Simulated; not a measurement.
# KI: a sweep of the sphere radii, part 2 of 2

Aim: hold KI and all else fixed and vary the sphere radii, to see how far energy and properties move.

DFT PBE; a cell built from a prototype (rocksalt type), not taken from measurement.

### 5 With all sphere radii typed as 1.753 Å

input.yaml

```yaml
crystal:
  lattice:
    - [0.0, 3.5900284935, 3.5900284935]
    - [3.5900284935, 0.0, 3.5900284935]
    - [3.5900284935, 3.5900284935, 0.0]
  atoms:
    - { symbol: K, position: [0.0, 0.0, 0.0] }
    - { symbol: I, position: [0.5, 0.5, 0.5] }
kpoints:
  mp_grid: { grid: [10, 10, 10] }
scf:
  occupations: { method: fermi_dirac, width: 0.03 }
hamiltonian:
  xc: pbe
  pseudopotentials:
    kind: all_electron
    lapw: { basis_error: 0.0005, muffin_tin_radii: { K: 1.753, I: 1.753 } }
output:
  forces: true
  stress: true
  eigenvalues: true
```

On the command line:

```
$ dft run input.yaml --threads 1 --pin off --max-ram 2048MiB --backend cpu --events-out ev --progress --plain --runs-dir out
```

The program printed:

```text
LAPW: plane waves up to 5.997 Å⁻¹, error target 5.0e-4 eV per atom; small_component_spin mean_spin; K in spheres of 1.753 Å, 9 of its electrons in bands, Dirac shells []; I in spheres of 1.753 Å, 25 of its electrons in bands, Dirac shells []
Engine: dft
Pseudopotentials: kind: all_electron
Pseudopotential: K, LAPW, valence charge 9, Koelling and Harmon's equation, gaussian nucleus
Pseudopotential: I, LAPW, valence charge 25, Koelling and Harmon's equation, gaussian nucleus
Functional definition: PBE
  parameter kappa = 0.804
  parameter beta = 0.06672455060314922
  exchange = pbe_x(kappa = kappa, mu = beta*pi^2/3)
  correlation = pbe_c(beta = beta)
Crystal: 2 atoms, lattice volume = 92.539 Å³
Basis set: ecut = 137.03183182118693 eV, 331 PW (Γ), exchange–correlation at level 2
Bands: 21, of which v1, the nominal top of the filled ones, is band 17 counted from 1 (16 counted from 0)
Symmetry: 48 space group operations
Space group: Fm-3m (ITA 225), of the structure as read, at distance tolerance 4.5e-5 Å
k-points: 47 of 1000
Non-local potential: K, projectors of the file, none
Non-local potential: I, projectors of the file, none
Initial density: superposition of atomic densities (chi_scale 0.1, normalization cell, long waves kept (reshape's long-wave potential 0.00 eV rms))
Initial wavefunctions: plane waves of lowest kinetic energy (no species holds an atomic orbital)
Functional: x = pbe(κ = 0.804, μ = 0.2195149727645171), c = pbe(β = 0.06672455060314922)
iter 1 solved again at ethr=8.78e-4 eV; its pass at ethr=1.00e-1 eV (dr2=2.98e-1 eV) is discarded
SCF iter   1: F=—  HF=-210029.591297 eV  |F-HF|=—  |Δ(HF+E_count)|=         —  Δρ=1.01e-2  dr2=2.98e-1  ethr=8.78e-4  ⟨swp⟩=2.4  Hψ=6333  notcnv=0
preconditioner: auto → none  [insulator: Δε(μ)=4.131 eV  Ē_g=13.627 eV  σ=0.030 eV  W_gap=1.00  n_scr=14 (ndim 8)  ℏωp=14.4 eV  f_vac=0.094  D(μ)=0.00/eV (n_scr^D=0)  ε∞_Penn≈2.1]
iter 2 solved again at ethr=5.75e-5 eV; its pass at ethr=8.77e-4 eV (dr2=1.96e-2 eV) is discarded
SCF iter   2: F=—  HF=-210029.494429 eV  |F-HF|=—  |Δ(HF+E_count)|=   9.69e-2  Δρ=2.73e-3  dr2=1.96e-2  ethr=5.75e-5  ⟨swp⟩=2.0  Hψ=5421  notcnv=0
SCF iter   3: F=—  HF=-210029.502972 eV  |F-HF|=—  |Δ(HF+E_count)|=         —  Δρ=1.27e-3  dr2=4.32e-3  ethr=5.75e-5  ⟨swp⟩=2.9  Hψ=3334  notcnv=0
the basis was enlarged: its passes take 374.1 KiB over the memory plan, 1 of 1 planned eigensolver slots
SCF iter   4: F=—  HF=-210029.506415 eV  |F-HF|=—  |Δ(HF+E_count)|=   3.44e-3  Δρ=2.25e-4  dr2=9.38e-5  ethr=1.27e-5  ⟨swp⟩=2.9  Hψ=3346  notcnv=0
SCF iter   5: F=—  HF=-210029.506695 eV  |F-HF|=—  |Δ(HF+E_count)|=   2.80e-4  Δρ=3.56e-5  dr2=2.26e-6  ethr=2.76e-7  ⟨swp⟩=3.0  Hψ=3284  notcnv=0
SCF iter   6: F=—  HF=-210029.506705 eV  |F-HF|=—  |Δ(HF+E_count)|=   9.88e-6  Δρ=4.34e-6  dr2=3.21e-8  ethr=6.63e-9  ⟨swp⟩=3.0  Hψ=3271  notcnv=0
SCF iter   7: F=-210029.506705 eV  HF=-210029.506705 eV  |F-HF|=8.82e-9  |Δ(HF+E_count)|=   1.42e-7  Δρ=9.54e-7  dr2=1.72e-9  ethr=9.44e-11  ⟨swp⟩=3.0  Hψ=3358  notcnv=0
SCF 1 converged in 7 iterations: F = -210029.506705 eV  dr2 = 1.72e-9
SCF converged after 7 iterations
Free energy (F): -210029.506705 eV
Harris-Foulkes:  -210029.506705 eV  (|F-HF|=8.82e-9)
Internal energy: -210029.506705 eV  (E = F + TS)
E sigma→0 (E₀):  -210029.506705 eV
Fermi energy:    4.712298 eV
--- Per-component energies (eV) ---
  E_band       = -1552.502630
  E_kinetic    = 221444.064375
  E_xc         = -5851.396897
  E_electrostatic = -425622.174182  (all electrons and nuclei)
  E_smearing   = -0.000000  (= −TS)
  E_closure    = 0.000000  (closes the sum)
  E_atoms      = -210023.970342  (free atoms, spherical and without spin; not in F)
  Σ components = -210029.506705   (vs F -210029.506705, Δ=0.00e0)
  Basis errors (estimates in eV, not in F): energy 1.6e-4 per atom: plane waves 1.3e-4 (1.0e-4 summed), levels above the bands 3.6e-78, relativity 3.8e-9, radial functions 2.4e-5, core shells 3.4e-8; eigenvalues (radial functions only) 1.6e-6; not estimated: angular momenta, meshes, grids; target (lapw.basis_error) 5.0e-4; muffin-tin radii K 1.753 Å, I 1.753 Å
--- Forces (eV/Å), atoms counted from 1 ---
  atom   1  K     -0.00000000    -0.00000000    -0.00000000
  atom   2  I      0.00000000     0.00000000     0.00000000
  max |Σ_I F_I| component: 3.49e-31 eV/Å
--- Stress (GPa, compression-positive) ---
        0.010764      -0.000000       0.000000
       -0.000000       0.010764      -0.000000
        0.000000      -0.000000       0.010764
  P = ⅓ Tr σ = 0.0108 GPa (0.108 kbar)
--- Band table (eV; the first three rows and the last of 47) ---
  k-point 0: bands = ["-170.1749", "-117.1661", "-117.1661", "-117.1661", "-39.9624", "-39.9624", "-39.9599", "-39.9599", "-39.9599", "-25.8415", "-9.3237", "-9.3237", "-9.3237", "-7.6931", "2.7419", "2.7419", "2.7419", "6.5992", "9.2626", "9.2626", "9.2626"]
  k-point 1: bands = ["-170.1749", "-117.1661", "-117.1661", "-117.1661", "-39.9624", "-39.9624", "-39.9599", "-39.9599", "-39.9599", "-25.8414", "-9.3353", "-9.3239", "-9.3239", "-7.6712", "2.5852", "2.7110", "2.7110", "6.8402", "9.2042", "9.3666", "9.3666"]
  k-point 2: bands = ["-170.1749", "-117.1661", "-117.1661", "-117.1661", "-39.9624", "-39.9624", "-39.9599", "-39.9599", "-39.9599", "-25.8410", "-9.3644", "-9.3244", "-9.3244", "-7.6149", "2.2338", "2.6328", "2.6328", "7.3953", "9.1819", "9.6505", "9.6505"]
  k-point 46: bands = ["-170.1749", "-117.1661", "-117.1661", "-117.1661", "-39.9624", "-39.9624", "-39.9599", "-39.9599", "-39.9599", "-25.8395", "-9.3590", "-9.3525", "-9.3459", "-7.5301", "1.9872", "2.1636", "2.2164", "8.7153", "9.1582", "9.7066", "10.8029"]
```

Wall time 9.9 s (1 thread, shared host).

This run gives: pressure 0.01 GPa; gap on the k mesh 3.86 eV.

### 6 The sweep in one table

```
                sphere radius (Å)  energy from the first row (meV/atom)  pressure (GPa)  gap on the k mesh (eV)  SCF cycles, all passes     time
all sphere radii typed as 0.939 Å                                  0.00            0.01                    3.86                       8  2.1 min
all sphere radii typed as 1.127 Å                                  0.01            0.01                    3.86                       8     59 s
all sphere radii typed as 1.314 Å                                  0.01            0.01                    3.86                       7     26 s
all sphere radii typed as 1.753 Å                                 -0.02            0.01                    3.86                       7    9.9 s
```

Energies are those extrapolated to zero smearing.

### 7 Summary of results

The summary covers parts 1 to 2.

```
                                                                         quantity                                             value
largest change of energy from «all sphere radii typed as 0.939 Å» (zero smearing)  0.0 meV/atom (all sphere radii typed as 1.753 Å)
                                                          gap, in all runs (LAPW)                                           3.86 eV
```

In words: Across the runs the energy spans 0.0 meV/atom. A complete basis would give the same answer for any radius, so the spread shows part of the basis error. Spin-orbit coupling is left out, though the cell holds I; in elements this heavy it can shift bands and gaps by tenths of an eV.

These are semilocal Kohn-Sham gaps, which aren't the measured quantity. Such gaps usually fall short of the measured ones; spin-orbit coupling, left out here, narrows gaps with I, so the two errors partly cancel.
